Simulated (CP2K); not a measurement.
**CH3BFO (SMILES CO[B]F) at GFN2-xTB**

Aim: the vertical ionisation energy of CH3BFO at GFN2-xTB, from 2 runs. 

Program for the calculation: CP2K 2026.2.

1 further run of the same task is left out (set aside as unsound or not needed).

## 1. The molecule

CH3BFO: 7 atoms, total charge 0, spin state doublet. As SMILES, `CO[B]F`. The shape is that of a GFN2-xTB optimisation. This is one conformer, not always the lowest.

Bond lengths: C1–O2 1.432 Å, O2–B3 1.312 Å, B3–F4 1.351 Å, C1–H5 1.090 Å, C1–H6 1.090 Å, C1–H7 1.090 Å. Angles: C1–O2–B3 127.2°, O2–B3–F4 121.3°, O2–C1–H5 107.9°, O2–C1–H6 107.7°, O2–C1–H7 110.9°, H5–C1–H6 109.8°, H5–C1–H7 110.2°, H6–C1–H7 110.3°.

## 2. Energy and gradient at GFN2-xTB

Input file mol.inp:

```
&GLOBAL
    PROJECT_NAME mol
    RUN_TYPE ENERGY_FORCE
    PRINT_LEVEL MEDIUM
&END GLOBAL

&FORCE_EVAL
    METHOD QS
    &DFT
        CHARGE 0
        MULTIPLICITY 2
        UKS T
        &QS
            METHOD XTB
            EPS_DEFAULT 1.0E-10
            &XTB
                GFN_TYPE TBLITE
                &TBLITE
                    METHOD GFN2
                &END TBLITE
                CHECK_ATOMIC_CHARGES F
            &END XTB
        &END QS
        &POISSON
            PERIODIC NONE
            POISSON_SOLVER ANALYTIC
        &END POISSON
        &SCF
            SCF_GUESS ATOMIC
            EPS_SCF 1.0E-07
            MAX_SCF 150
            ADDED_MOS 2
            &DIAGONALIZATION
                ALGORITHM STANDARD
            &END DIAGONALIZATION
            &MIXING
                METHOD DIRECT_P_MIXING
                ALPHA 0.4
            &END MIXING
            &SMEAR ON
                METHOD FERMI_DIRAC
                ELECTRONIC_TEMPERATURE [K] 300
            &END SMEAR
        &END SCF
        &PRINT
            &MOMENTS
                PERIODIC F
                REFERENCE COM
                MAX_MOMENT 1
            &END MOMENTS
            &MO ON
                ENERGIES T
                OCCUPATION_NUMBERS T
                NDIGITS 6
                &EACH
                    QS_SCF 0
                &END EACH
                ADD_LAST NUMERIC
            &END MO
            &HIRSHFELD OFF
            &END HIRSHFELD
        &END PRINT
    &END DFT
    &SUBSYS
        &CELL
            ABC [angstrom] 18.8 18.1 18.7
            PERIODIC NONE
        &END CELL
        &COORD
            UNIT bohr
            C     -1.0715692     0.6110240     0.8008848
            O      1.2620914    -0.7428324     1.0057689
            B      2.6955809    -1.5496888    -0.8488839
            F      2.0570047    -1.1492180    -3.2883124
            H     -2.5570262    -0.5582440     1.6177378
            H     -0.8822186     2.3541263     1.8810712
            H     -1.5038440     1.0348329    -1.1682476
        &END COORD
        &TOPOLOGY
            &CENTER_COORDINATES
            &END CENTER_COORDINATES
        &END TOPOLOGY
    &END SUBSYS
    &PRINT
        &FORCES ON
        &END FORCES
    &END PRINT
&END FORCE_EVAL
```

Command:

```sh
$ OMP_NUM_THREADS=1 cp2k.psmp -i mol.inp > mol.out 2>&1
```

The program printed:

```text
CP2K| version string:                                       CP2K version 2026.2
[...]
 GLOBAL| Method name                                                        CP2K
[...]
 GLOBAL| Run type                                                   ENERGY_FORCE
[...]
                             - Atoms:                                          7
[...]
                             - Spherical basis functions:                     19
[...]
 Number of electrons:                                                         12
[...]
  *** SCF run converged in    17 steps ***
[...]
  Fermi energy:                                                -0.31003559599651
[...]
 TB_DIPOLE| Moment [Debye]         -0.63777489       0.35345941       1.27662899
 TB_DIPOLE| Derivative [a.u.]       0.00000000       0.00000000       0.00000000
[...]
 ENERGY| Total FORCE_EVAL ( QS ) energy [hartree]            -13.703454311760286
 FORCES| Atomic forces [hartree/bohr]
 FORCES|   Atom     x               y               z               |f|
 FORCES|      1  1.61872074E-03 -7.60981756E-04 -1.54957189E-04   1.79537233E-03
 FORCES|      2 -3.15341337E-03  1.77488873E-03  1.57633035E-03   3.94703220E-03
 FORCES|      3  2.76273395E-03 -1.68206786E-03 -4.47345539E-04   3.26529772E-03
 FORCES|      4 -1.04618302E-03  7.18825027E-04 -9.03255219E-04   1.55790832E-03
 FORCES|      5 -1.07993565E-04 -9.95036214E-05  6.61069546E-05   1.61039468E-04
 FORCES|      6 -7.18006247E-06  7.37526513E-05 -3.06263348E-05   8.01809157E-05
 FORCES|      7 -6.66846791E-05 -2.49131701E-05 -1.06253021E-04   1.27895336E-04
 FORCES| Sum     1.01427113E-16 -2.09386545E-17  3.80826013E-18
 FORCES| Total atomic force                                       1.03635850E-16
[...]
```

It took 0.26 s on 1 thread of Arm Neoverse V2, shared host.

## 3. The singlet cation

Input file qs.inp:

```
&GLOBAL
   PROJECT_NAME qs
   RUN_TYPE ENERGY_FORCE
   PRINT_LEVEL MEDIUM
&END GLOBAL

&FORCE_EVAL
   METHOD Quickstep
   &DFT
      CHARGE 1
      &QS
         METHOD XTB
         EPS_DEFAULT 1.0E-10
         &XTB
            GFN_TYPE TBLITE
            &TBLITE
               METHOD GFN2
            &END TBLITE
            CHECK_ATOMIC_CHARGES F
         &END XTB
      &END QS
      &POISSON
         PERIODIC NONE
         POISSON_SOLVER ANALYTIC
      &END POISSON
      &SCF
         SCF_GUESS ATOMIC
         EPS_SCF 1.0E-07
         MAX_SCF 150
         ADDED_MOS 4
         &DIAGONALIZATION
            ALGORITHM STANDARD
         &END DIAGONALIZATION
         &MIXING
            METHOD DIRECT_P_MIXING
            ALPHA 0.4
         &END MIXING
         &SMEAR ON
            METHOD FERMI_DIRAC
            ELECTRONIC_TEMPERATURE [K] 300
         &END SMEAR
      &END SCF
      ! extra output
      &PRINT
         &MOMENTS
            PERIODIC F
            REFERENCE COM
            MAX_MOMENT 1
         &END MOMENTS
         &MO ON
            ENERGIES T
            OCCUPATION_NUMBERS T
            NDIGITS 6
            &EACH
               QS_SCF 0
            &END EACH
            ADD_LAST NUMERIC
         &END MO
         &HIRSHFELD OFF
         &END HIRSHFELD
      &END PRINT
   &END DFT
   ! atoms, cell and kinds
   &SUBSYS
      ! box in angstrom
      &CELL
         ABC 18.8 18.1 18.7
         PERIODIC NONE
      &END CELL
      &COORD
         UNIT bohr
         C     -1.0715692     0.6110240     0.8008848
         O      1.2620914    -0.7428324     1.0057689
         B      2.6955809    -1.5496888    -0.8488839
         F      2.0570047    -1.1492180    -3.2883124
         H     -2.5570262    -0.5582440     1.6177378
         H     -0.8822186     2.3541263     1.8810712
         H     -1.5038440     1.0348329    -1.1682476
      &END COORD
      &TOPOLOGY
         &CENTER_COORDINATES
         &END CENTER_COORDINATES
      &END TOPOLOGY
   &END SUBSYS
   &PRINT
      &FORCES ON
      &END FORCES
   &END PRINT
&END FORCE_EVAL
```

Command:

```sh
$ OMP_NUM_THREADS=1 cp2k.psmp qs.inp > qs.out
```

The program printed:

```text
CP2K| version string:                                       CP2K version 2026.2
[...]
 GLOBAL| Method name                                                        CP2K
[...]
 GLOBAL| Run type                                                   ENERGY_FORCE
[...]
                             - Atoms:                                          7
[...]
                             - Spherical basis functions:                     19
[...]
 Number of electrons:                                                         22
[...]
  *** SCF run converged in    19 steps ***
[...]
  Fermi energy:                                                -0.67329536364587
[...]
 TB_DIPOLE| Moment [Debye]         -1.00916863       0.54933286       1.69493662
 TB_DIPOLE| Derivative [a.u.]       0.00000000       0.00000000       0.00000000
[...]
 ENERGY| Total FORCE_EVAL ( QS ) energy [hartree]            -13.215147157024546
 FORCES| Atomic forces [hartree/bohr]
 FORCES|   Atom     x               y               z               |f|
 FORCES|      1 -9.19566963E-03  6.02393772E-03  9.85079143E-05   1.09935376E-02
 FORCES|      2  6.46232509E-02 -3.72268876E-02 -4.05514641E-02   8.48906765E-02
 FORCES|      3 -9.89611104E-02  5.74315314E-02 -1.15779455E-02   1.15003178E-01
 FORCES|      4  4.26459506E-02 -2.51580602E-02  4.66206764E-02   6.80080331E-02
 FORCES|      5 -2.62083605E-04 -2.07900523E-03  3.03947988E-03   3.69180017E-03
 FORCES|      6  1.45587953E-03  9.03115569E-04  3.23321460E-03   3.65908180E-03
 FORCES|      7 -3.06217427E-04  1.05368392E-04 -8.62469197E-04   9.21262572E-04
 FORCES| Sum    -1.34170019E-16 -9.03682511E-17  1.28152697E-16
 FORCES| Total atomic force                                       2.06376182E-16
[...]
```

Run time: 0.24 s. Hardware: 1 thread of Arm Neoverse V2, shared host.

## 4. Summary of results

Level: GFN2-xTB.

| quantity | value |
| --- | --- |
| doublet CH3BFO: total energy | -13.70345 Eh |
| doublet CH3BFO: dipole moment (from atomic charges alone) | 1.47 D |
| doublet CH3BFO: HOMO energy (highest over α and β) | -8.91 eV |
| doublet CH3BFO: LUMO energy (lowest over α and β) | -7.96 eV |
| doublet CH3BFO: largest force on an atom | 0.203 eV/Å |
| singlet cation: total energy | -13.21515 Eh |
| singlet cation: HOMO energy | -19.08 eV |
| singlet cation: LUMO energy | -17.58 eV |
| singlet cation: HOMO–LUMO gap | 1.50 eV |
| singlet cation: largest force on an atom | 5.914 eV/Å |
| vertical ionisation energy (to the singlet cation) | 13.288 eV |

In words: The vertical ionisation energy comes to 13.29 eV (306 kcal/mol). Only the singlet of the ionised species was computed; a triplet could lie lower. No empirical shift is applied, and without it xTB methods put this difference several eV too high. The dipole (doublet CH3BFO) comes from point charges on the atoms alone, without atomic dipoles, so it is partial.
